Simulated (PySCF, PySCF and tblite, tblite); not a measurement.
**C4H8O2S: a path driven as ring inversion, and NMR exchange**

How fast is ring inversion in C4H8O2S (`O=[S@@]1CCCOC1`), and when do the exchanging lines merge?

Programs: PySCF 2.14.0 with density-fitted response routines of our own, and tblite 0.8.0. All values are computed, except where a source is named. Atoms count from 0 throughout.

### 1 The starting structure

15 atoms, charge 0, multiplicity 1; geometry from: force field or distance geometry start.

Bonds of the start (Å): C2–C3 1.53, C2–H7 1.09, C2–H8 1.10, C3–C4 1.51, C3–H10 1.10, C3–H9 1.09, C4–H11 1.09, C4–H12 1.09, C4–O5 1.42, C6–H13 1.10, C6–H14 1.09, O0–S1 1.51, O5–C6 1.43, S1–C2 1.80, S1–C6 1.81.

### 2 GFN2-xTB relaxation, start minimum

What the job is given:

```
{"job": {"xc": "GFN2-xTB", "basis": "xTB", "kind": "relax"}, "charge": 0, "multiplicity": 1}
O      0.866700    -2.580100     1.153000
S      0.363600    -1.158800     1.266600
C     -0.909800    -0.930000     0.021000
C     -1.239400     0.556200    -0.164400
C     -0.018300     1.327000    -0.619800
O      1.039800     1.241800     0.317100
C      1.564900    -0.077300     0.441100
H     -1.800300    -1.469300     0.353200
H     -0.570400    -1.373600    -0.921500
H     -2.054400     0.665100    -0.877800
H     -1.588600     0.959800     0.797800
H     -0.282600     2.383900    -0.727100
H      0.324200     0.983500    -1.598000
H      2.464200    -0.038200     1.067600
H      1.835900    -0.482100    -0.530600
```

Started as:

```bash
$ OMP_NUM_THREADS=1 python ens_run.py task.json out
```

This one command runs the whole study; its stages follow in the order run.

The program printed:

```text
step      E/eV     max force
  0    -652.91451    2.618
  1    -653.03560    1.100
  2    -653.05686    0.347
  3    -653.06633    0.250
  4    -653.07261    0.260
  5    -653.07975    0.335
  6    -653.08450    0.227
  7    -653.08686    0.109
  8    -653.08764    0.068
  9    -653.08811    0.065
 10    -653.08867    0.071
 11    -653.08929    0.085
 12    -653.08979    0.074
 13    -653.09008    0.050
 14    -653.09027    0.045
 15    -653.09043    0.042
 16    -653.09062    0.054
 17    -653.09082    0.042
 18    -653.09102    0.035
 19    -653.09119    0.038
 20    -653.09134    0.034
 21    -653.09146    0.029
 22    -653.09159    0.026
 23    -653.09172    0.030
 24    -653.09185    0.033
 25    -653.09197    0.031
 26    -653.09207    0.024
 27    -653.09218    0.028
 28    -653.09228    0.034
 29    -653.09238    0.033
 30    -653.09245    0.025
 31    -653.09251    0.020
 32    -653.09256    0.019
 33    -653.09260    0.014
 34    -653.09262    0.009
 35    -653.09262    0.007
 36    -653.09263    0.008
 37    -653.09264    0.005
 38    -653.09264    0.005
 39    -653.09264    0.004
 40    -653.09265    0.005
 41    -653.09265    0.004
 42    -653.09265    0.004
 43    -653.09265    0.002
```

Run time: 0.38 s. Hardware: 1 thread of Arm Neoverse N1, shared host.

Relaxing gained 0.178 eV and moved the atoms by 0.06 Å on average (rms).

### 3 Relaxed scan, ring torsion 3 driven

What the job is given:

```
{"job": {"xc": "GFN2-xTB", "basis": "xTB", "coordinate": [["t", [3, 4, 5, 6], 1.0]], "kind": "drive"}, "charge": 0, "multiplicity": 1}
O      0.884276    -2.520141     1.104127
S      0.340918    -1.176757     1.309223
C     -0.944362    -0.935989    -0.011423
C     -1.243145     0.546374    -0.137400
C     -0.015027     1.313150    -0.629667
O      1.066425     1.243515     0.276452
C      1.562017    -0.038814     0.447896
H     -1.822647    -1.501931     0.295945
H     -0.549998    -1.364492    -0.932941
H     -2.064958     0.708920    -0.837728
H     -1.539826     0.938582     0.837670
H     -0.239234     2.377223    -0.725451
H      0.295906     0.924112    -1.611507
H      2.440703     0.027840     1.089750
H      1.824538    -0.533602    -0.496858
```

The program printed:

```text
point  coordinate     E/eV
  0     50.700     -653.04671
  1     36.800     -652.93960
  2     22.500     -652.81227
  3      7.900     -652.70411
  4     -6.900     -652.64423
  5    -21.800     -652.87589
  6    -36.100     -652.92630
  7    -50.000     -652.95646
  8    -63.900     -652.94924
```

Wall time 2.9 s (1 thread of Arm Neoverse N1, shared host).

The highest point is number 4, 9.3 kcal/mol above the first.

### 4 Relaxed scan, ring torsion 1 driven

What the job is given:

```
{"job": {"xc": "GFN2-xTB", "basis": "xTB", "coordinate": [["t", [1, 2, 3, 4], 1.0]], "kind": "drive"}, "charge": 0, "multiplicity": 1}
O      0.887633    -2.643343     0.820678
S      0.344274    -1.335764     1.180116
C     -0.981493    -0.945752    -0.058321
C     -1.180617     0.558133    -0.052889
C      0.005752     1.236187    -0.761677
O      1.155481     0.417121    -0.782861
C      1.533307    -0.041377     0.465482
H     -1.873493    -1.482815     0.257150
H     -0.646861    -1.319492    -1.024926
H     -2.108507     0.829249    -0.557789
H     -1.254056     0.896164     0.983723
H      0.240205     2.197967    -0.281931
H     -0.220853     1.415276    -1.814379
H      1.598135     0.764580     1.207543
H      2.490902    -0.549857     0.360702
```

The program printed:

```text
point  coordinate     E/eV
  0     60.600     -652.92087
  1     46.300     -652.92054
  2     32.700     -652.88536
  3     18.800     -652.84953
  4      4.400     -652.84352
  5     -9.500     -652.86398
  6    -23.300     -652.88023
  7    -37.000     -652.88291
  8    -51.400     -652.89157
  9    -65.200     -653.00649
```

Wall time 4 s (1 thread of Arm Neoverse N1, shared host).

The highest point is number 4, 1.8 kcal/mol above the first.

### 5 Relaxed scan, ring torsion 4 driven

What the job is given:

```
{"job": {"xc": "GFN2-xTB", "basis": "xTB", "coordinate": [["t", [4, 5, 6, 1], 1.0]], "kind": "drive"}, "charge": 0, "multiplicity": 1}
O      0.811667    -2.301624    -0.609267
S      0.726284    -1.579211     0.663602
C     -0.957801    -0.795757     0.673114
C     -1.057469     0.089502    -0.552319
C     -0.226573     1.363429    -0.339087
O      0.827350     1.172412     0.587684
C      1.608321     0.063015     0.322098
H     -1.049218    -0.240511     1.603798
H     -1.674169    -1.613851     0.647796
H     -0.678231    -0.483445    -1.403721
H     -2.092883     0.358884    -0.763915
H     -0.834111     2.156816     0.101491
H      0.180189     1.719775    -1.296537
H      2.471137     0.103835     0.986465
H      1.930795    -0.004144    -0.724185
```

The program printed:

```text
point  coordinate     E/eV
  0    -58.000     -652.98551
  1    -44.400     -652.89123
  2    -30.400     -652.78851
  3    -16.200     -652.71546
  4     -1.800     -652.69854
  5     12.600     -652.74428
  6     26.700     -652.83441
  7     40.600     -652.93881
  8     54.000     -653.02511
  9     67.100     -653.05647
```

Wall time 2.2 s (1 thread of Arm Neoverse N1, shared host).

The highest point is number 4, 6.6 kcal/mol above the first.

### 6 Nudged elastic band, leg 1

What the job is given:

```
{"job": {"xc": "GFN2-xTB", "basis": "xTB", "kind": "neb"}, "charge": 0, "multiplicity": 1}
O      0.884276    -2.520141     1.104127
S      0.340918    -1.176757     1.309223
C     -0.944362    -0.935989    -0.011423
C     -1.243145     0.546374    -0.137400
C     -0.015027     1.313150    -0.629667
O      1.066425     1.243515     0.276452
C      1.562017    -0.038814     0.447896
H     -1.822647    -1.501931     0.295945
H     -0.549998    -1.364492    -0.932941
H     -2.064958     0.708920    -0.837728
H     -1.539826     0.938582     0.837670
H     -0.239234     2.377223    -0.725451
H      0.295906     0.924112    -1.611507
H      2.440703     0.027840     1.089750
H      1.824538    -0.533602    -0.496858
```

The program printed:

```text
image   E - E0 / eV
  0       0.0000
  1       0.1781
  2       0.4640
  3       0.1812
  4       0.1354
  5       0.1556
  6       0.1338
```

Run time: 5.4 s. Hardware: 1 thread of Arm Neoverse N1, shared host.

The highest point is number 2, 10.7 kcal/mol above the first.

### 7 Saddle search, leg 1

What the job is given:

```
{"job": {"xc": "GFN2-xTB", "basis": "xTB", "kind": "saddle"}, "charge": 0, "multiplicity": 1}
O      0.768862    -2.336541     1.569446
S      0.276444    -0.975417     1.376095
C     -0.877850    -0.962957    -0.068773
C     -1.245244     0.500457    -0.209337
C     -0.065111     1.404451    -0.605641
O      1.268747     0.951568    -0.406458
C      1.598219    -0.177427     0.338990
H     -1.747296    -1.570744     0.174881
H     -0.376634    -1.377103    -0.941857
H     -2.033462     0.625521    -0.953787
H     -1.645163     0.827885     0.753488
H     -0.156280     2.354398    -0.060989
H     -0.119523     1.632909    -1.676400
H      2.410861     0.096623     1.021281
H      1.943431    -0.993623    -0.310940
```

The program printed:

```text
step      E/eV     max force
  0    -652.62866   0.0387
  1    -652.63301   0.0932
  2    -652.62958   0.0208
  3    -652.63290   0.0288
  4    -652.63624   0.0333
  5    -652.63956   0.0312
  6    -652.64401   0.0292
  7    -652.64850   0.0764
  8    -652.64621   0.0124
  9    -652.64891   0.0271
 10    -652.65133   0.0356
 11    -652.65346   0.0201
 12    -652.65546   0.0630
 13    -652.65447   0.0086
 14    -652.65560   0.0231
 15    -652.65649   0.0281
 16    -652.65714   0.0161
 17    -652.65752   0.0530
 18    -652.65740   0.0062
 19    -652.65760   0.0175
 20    -652.65768   0.0175
 21    -652.65769   0.0010
lowest wavenumbers (cm-1): -278.6 43.8 224.1 274.4 316.1 346.7
```

It took 7.4 s on 1 thread of Arm Neoverse N1, shared host; peak memory 0.2 GiB.

Point group C1; 1 imaginary mode, 279i cm⁻¹, carried by O5, C6, H13, H14. Steps downhill from it reached both ends.

### 8 Nudged elastic band, leg 2

What the job is given:

```
{"job": {"xc": "GFN2-xTB", "basis": "xTB", "kind": "neb"}, "charge": 0, "multiplicity": 1}
O      0.887437    -2.642054     0.822482
S      0.344112    -1.334131     1.180845
C     -0.980475    -0.945439    -0.059024
C     -1.180948     0.558201    -0.055313
C      0.005516     1.236224    -0.763840
O      1.156006     0.418132    -0.782614
C      1.532646    -0.039032     0.466576
H     -1.872129    -1.483297     0.255768
H     -0.644123    -1.319563    -1.024866
H     -2.108420     0.827649    -0.561745
H     -1.255464     0.897959     0.980667
H      0.238537     2.199114    -0.285539
H     -0.219726     1.413307    -1.817174
H      1.595050     0.767437     1.208281
H      2.491086    -0.546226     0.363651
```

The program printed:

```text
image   E - E0 / eV
  0       0.0000
  1       0.0412
  2       0.1065
  3       0.0954
  4       0.0779
  5      -0.0080
  6      -0.0678
```

It took 2.1 s on 1 thread of Arm Neoverse N1, shared host; peak memory 0.2 GiB.

The highest point is number 2, 2.5 kcal/mol above the first.

### 9 Saddle search, leg 2

What the job is given:

```
{"job": {"xc": "GFN2-xTB", "basis": "xTB", "kind": "saddle"}, "charge": 0, "multiplicity": 1}
O      0.880411    -2.265573     1.476181
S      0.451861    -0.876955     1.321387
C     -0.968119    -0.930371     0.128131
C     -1.277156     0.445561    -0.456806
C     -0.075911     1.387772    -0.329433
O      1.095362     0.765342    -0.811984
C      1.659848    -0.135442     0.090473
H     -1.809779    -1.334270     0.688883
H     -0.678394    -1.653432    -0.631880
H     -1.512706     0.336315    -1.516809
H     -2.135407     0.898024     0.039203
H      0.059291     1.705347     0.713182
H     -0.222201     2.275547    -0.948038
H      2.435326     0.349705     0.700341
H      2.097572    -0.967571    -0.462831
```

The program printed:

```text
step      E/eV     max force
  0    -652.85240   0.0537
  1    -652.85238   0.1113
  2    -652.85237   0.0377
  3    -652.85239   0.0545
  4    -652.85114   0.0869
  5    -652.84887   0.1014
  6    -652.84593   0.0546
  7    -652.84149   0.1175
  8    -652.84430   0.0188
  9    -652.84221   0.0371
 10    -652.84085   0.0327
 11    -652.84010   0.0391
 12    -652.84017   0.0072
 13    -652.84016   0.0014
lowest wavenumbers (cm-1): -94.9 149.0 258.5 266.7 339.4 357.5
```

Run time: 5.1 s. Hardware: 1 thread of Arm Neoverse N1, shared host; peak memory 0.2 GiB.

Point group C1; 1 imaginary mode, 95i cm⁻¹, carried by O5, C3, C6, C2. It was not shown to link both ends.

### 10 Saddle search, leg 2

What the job is given:

```
{"job": {"xc": "GFN2-xTB", "basis": "xTB", "kind": "saddle"}, "charge": 0, "multiplicity": 1}
O      0.946121    -2.158738     1.588046
S      0.496667    -0.788381     1.356624
C     -0.935395    -0.927631     0.181752
C     -1.178918     0.393710    -0.548593
C     -0.120464     1.445578    -0.203927
O      1.199230     1.065687    -0.531501
C      1.612335    -0.156991     0.006929
H     -1.793433    -1.229786     0.780381
H     -0.678426    -1.745823    -0.489397
H     -1.170900     0.232673    -1.628612
H     -2.151121     0.807380    -0.279535
H     -0.184434     1.693253     0.865766
H     -0.293466     2.356226    -0.781282
H      2.611940    -0.039069     0.436428
H      1.640264    -0.948088    -0.753078
```

The program printed:

```text
step      E/eV     max force
  0    -652.84352   0.0730
  1    -652.84019   0.1145
  2    -652.83873   0.1326
  3    -652.84061   0.0936
  4    -652.83987   0.0748
  5    -652.84011   0.0159
  6    -652.84016   0.0014
lowest wavenumbers (cm-1): -94.4 149.3 258.6 266.7 339.5 357.6
```

Run time: 3.6 s. Hardware: 1 thread of Arm Neoverse N1, shared host; peak memory 0.2 GiB.

Point group C1; 1 imaginary mode, 94i cm⁻¹, carried by O5, C3, C6, C2. It was not shown to link both ends.

### 11 Nudged elastic band, leg 3

What the job is given:

```
{"job": {"xc": "GFN2-xTB", "basis": "xTB", "kind": "neb"}, "charge": 0, "multiplicity": 1}
O      0.811667    -2.301624    -0.609267
S      0.726284    -1.579211     0.663602
C     -0.957801    -0.795757     0.673114
C     -1.057469     0.089502    -0.552319
C     -0.226573     1.363429    -0.339087
O      0.827350     1.172412     0.587684
C      1.608321     0.063015     0.322098
H     -1.049218    -0.240511     1.603798
H     -1.674169    -1.613851     0.647796
H     -0.678231    -0.483445    -1.403721
H     -2.092883     0.358884    -0.763915
H     -0.834111     2.156816     0.101491
H      0.180189     1.719775    -1.296537
H      2.471137     0.103835     0.986465
H      1.930795    -0.004144    -0.724185
```

The program printed:

```text
image   E - E0 / eV
  0       0.0000
  1       0.0465
  2       0.2197
  3       0.3277
  4       0.1609
  5       0.0033
  6      -0.0310
```

Wall time 1.5 s (1 thread of Arm Neoverse N1, shared host); peak memory 0.2 GiB.

The highest point is number 3, 7.6 kcal/mol above the first.

### 12 Saddle search, leg 3

What the job is given:

```
{"job": {"xc": "GFN2-xTB", "basis": "xTB", "kind": "saddle"}, "charge": 0, "multiplicity": 1}
O      0.711684    -2.202926    -0.805075
S      0.727851    -1.587614     0.521529
C     -0.927205    -0.778788     0.690084
C     -1.090025     0.078739    -0.545395
C     -0.274640     1.357013    -0.415500
O      1.092743     1.219102    -0.051805
C      1.675560     0.020757     0.362308
H     -0.926589    -0.208183     1.616611
H     -1.662132    -1.580294     0.738974
H     -0.760391    -0.509355    -1.407984
H     -2.133583     0.356534    -0.701741
H     -0.745439     2.006990     0.338152
H     -0.270292     1.893179    -1.371996
H      2.097730     0.167559     1.365260
H      2.484728    -0.232715    -0.333421
```

The program printed:

```text
step      E/eV     max force
  0    -652.69895   0.0476
  1    -652.70070   0.0891
  2    -652.69878   0.0214
  3    -652.70072   0.0450
  4    -652.70217   0.0600
  5    -652.70323   0.0653
  6    -652.70405   0.0371
  7    -652.70452   0.1035
  8    -652.70439   0.0143
  9    -652.70474   0.0372
 10    -652.70455   0.0045
 11    -652.70475   0.0076
 12    -652.70494   0.0148
 13    -652.70513   0.0157
 14    -652.70532   0.0161
 15    -652.70552   0.0161
 16    -652.70575   0.0098
 17    -652.70610   0.0253
 18    -652.70653   0.0311
 19    -652.70703   0.0333
 20    -652.70763   0.0341
 21    -652.70832   0.0224
 22    -652.70942   0.0523
 23    -652.70875   0.0124
 24    -652.70940   0.0206
 25    -652.71011   0.0246
 26    -652.71089   0.0181
 27    -652.71207   0.0355
 28    -652.71336   0.0433
 29    -652.71475   0.0447
 30    -652.71624   0.0461
 31    -652.71780   0.0309
 32    -652.71998   0.0669
 33    -652.71870   0.0188
 34    -652.71995   0.0282
 35    -652.72122   0.0314
 36    -652.72250   0.0229
 37    -652.72421   0.0441
 38    -652.72587   0.0492
 39    -652.72743   0.0486
 40    -652.72923   0.0749
 41    -652.73074   0.0461
 42    -652.73146   0.1393
 43    -652.73136   0.0144
 44    -652.73183   0.0443
 45    -652.73162   0.0073
 46    -652.73186   0.0088
 47    -652.73200   0.0153
 48    -652.73204   0.0079
 49    -652.73204   0.0000
lowest wavenumbers (cm-1): -162.8 52.1 259.7 284.4 328.2 381.1
```

Wall time 12 s (1 thread of Arm Neoverse N1, shared host); peak memory 0.2 GiB.

Point group C1; 1 imaginary mode, 163i cm⁻¹, carried by C6, O5, H13, H14. Steps downhill from it reached both ends.

[end of part 1 of 4]
